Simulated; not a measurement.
**CH4NO2Sb: energies of removing a hydrogen**

A script is to give energies of removing a hydrogen; the system is CH4NO2Sb.

All numbers are computed with the Python package of the program. Level of theory: PBE0/def2-SVP.

## Step 1: The structure

Bond lengths: N1–C2 1.405 Å, C2–O3 1.239 Å, C2–O4 1.331 Å, O4–Sb5 2.078 Å, N1–H6 1.122 Å, N1–H7 1.024 Å, Sb5–H8 1.726 Å, Sb5–H9 1.773 Å. Angles: N1–C2–O3 117.7°, N1–C2–O4 122.1°, O3–C2–O4 120.2°, C2–N1–H6 117.3°, C2–N1–H7 125.7°, H6–N1–H7 116.9°, C2–O4–Sb5 123.2°, O4–Sb5–H8 92.1°, O4–Sb5–H9 93.8°, H8–Sb5–H9 95.3°.

No structure file is read: the coordinates are typed or built in the script.

## Step 2: Script

ch4no2sb.py

```python
"""X-H bond energies of CH4NO2Sb without relaxation."""

import dft as az


def energy_of(molecule, charge=0, unpaired=0):
    calc = (
        molecule.calculation()
        .basis(gaussian="def2-SVP")
        .functional("PBE0")
    )
    if charge:
        calc = calc.charge(charge)
    if unpaired:
        calc = calc.spin("collinear", total=unpaired)
    return calc.run().report["free_energy_ev"]

def without(molecule, index):
    rest = az.Crystal.molecule()
    for i, site in enumerate(molecule.cartesian_sites):
        if i != index:
            rest = rest.atom(site.symbol, site.position_ang)
    return rest

geometry_ang = [
    ("N", (1.1679, 0.9592, -1.2951)),
    ("C", (0.7083, 0.075, -0.3047)),
    ("O", (1.3565, -0.9635, -0.1155)),
    ("O", (-0.3599, 0.3437, 0.4426)),
    ("Sb", (-1.0912, -0.9528, 1.8931)),
    ("H", (0.5621, 1.8857, -1.4805)),
    ("H", (2.0029, 0.8278, -1.8727)),
    ("H", (-1.6026, -2.094, 0.7038)),
    ("H", (-2.6556, -0.1273, 2.0118)),
]
system = az.Crystal.molecule()
for symbol, xyz in geometry_ang:
    system = system.atom(symbol, xyz)

whole = energy_of(system, 0)
hydrogen = energy_of(az.Crystal.molecule().atom("H", (0, 0, 0)), 0, 1)
print(f"E(molecule) = {whole:.5f} eV, E(H) = {hydrogen:.5f} eV")
for index in [6, 8]:
    radical = energy_of(without(system, index), 0, 1)
    print(f"H{index}: homolysis {96.485332 * (radical + hydrogen - whole):.1f} kJ/mol")
    anion = energy_of(without(system, index), -1)
    print(f"H{index}: loss of a proton {96.485332 * (anion - whole):.1f} kJ/mol")
```

## Step 3: Running it

Started as:

```
> python ch4no2sb.py
```

Output:

```text
E(molecule) = -13211.56231 eV, E(H) = -13.61361 eV
H6: homolysis 475.5 kJ/mol
H6: loss of a proton 1616.6 kJ/mol
H8: homolysis 273.9 kJ/mol
H8: loss of a proton 1492.5 kJ/mol
```

Wall time 29 s (1 thread of Arm Neoverse V1, shared host); peak memory 0.34 GiB.

## Step 4: What the script built

Run 6 starts from these 8 atoms:

```xyz
8

N     1.168    0.959   -1.295
C     0.708    0.075   -0.305
O     1.357   -0.964   -0.116
O    -0.360    0.344    0.443
Sb   -1.091   -0.953    1.893
H     0.562    1.886   -1.480
H     2.003    0.828   -1.873
H    -1.603   -2.094    0.704
```

## Step 5: Run by run

From the records of these 6 runs:

```tsv
run	system	unpaired or total moment	energy (eV)	<S²>	SCF cycles	CPU time (s)
1	CH4NO2Sb	not set	-13211.5623	0.00	19	4.2
2	H	1	-13.6136	0.75	6	0.04
3	CH3NO2Sb	1	-13193.0208	0.77	35	9.6
4	CH3NO2Sb, charge -1	not set	-13194.8079	0.00	22	4.1
5	CH3NO2Sb	1	-13195.1100	0.75	21	6.8
6	CH3NO2Sb, charge -1	not set	-13196.0934	0.00	20	3.9
```

Totals carry meaning only in balanced differences at one level of theory.

## Step 6: Results

| quantity | value |
| --- | --- |
| weakest bond to hydrogen among those tried (homolysis) | H8 (counted from 0), 273.9 kJ/mol |
| easiest loss of a proton among those tried | H8, 1492.5 kJ/mol |
| runs compared | 6 |

What this shows: The fragments aren't relaxed and zero-point energy is left out, so these aren't bond dissociation enthalpies. Losing a bare proton in the gas phase costs far more than homolysis, as charges must be parted. All 6 runs converged, in 6 to 35 cycles. What to keep in mind:
- The geometry is a force-field or estimated start, not a minimum of this method, and the basis set is short of its limit. All parts are taken at fixed geometry, without zero-point energy.
- def2 sets replace the cores of elements past krypton by effective core potentials.
- The spin-orbit lowering of heavy atoms is left out.
- Anions want diffuse functions, which this basis lacks.
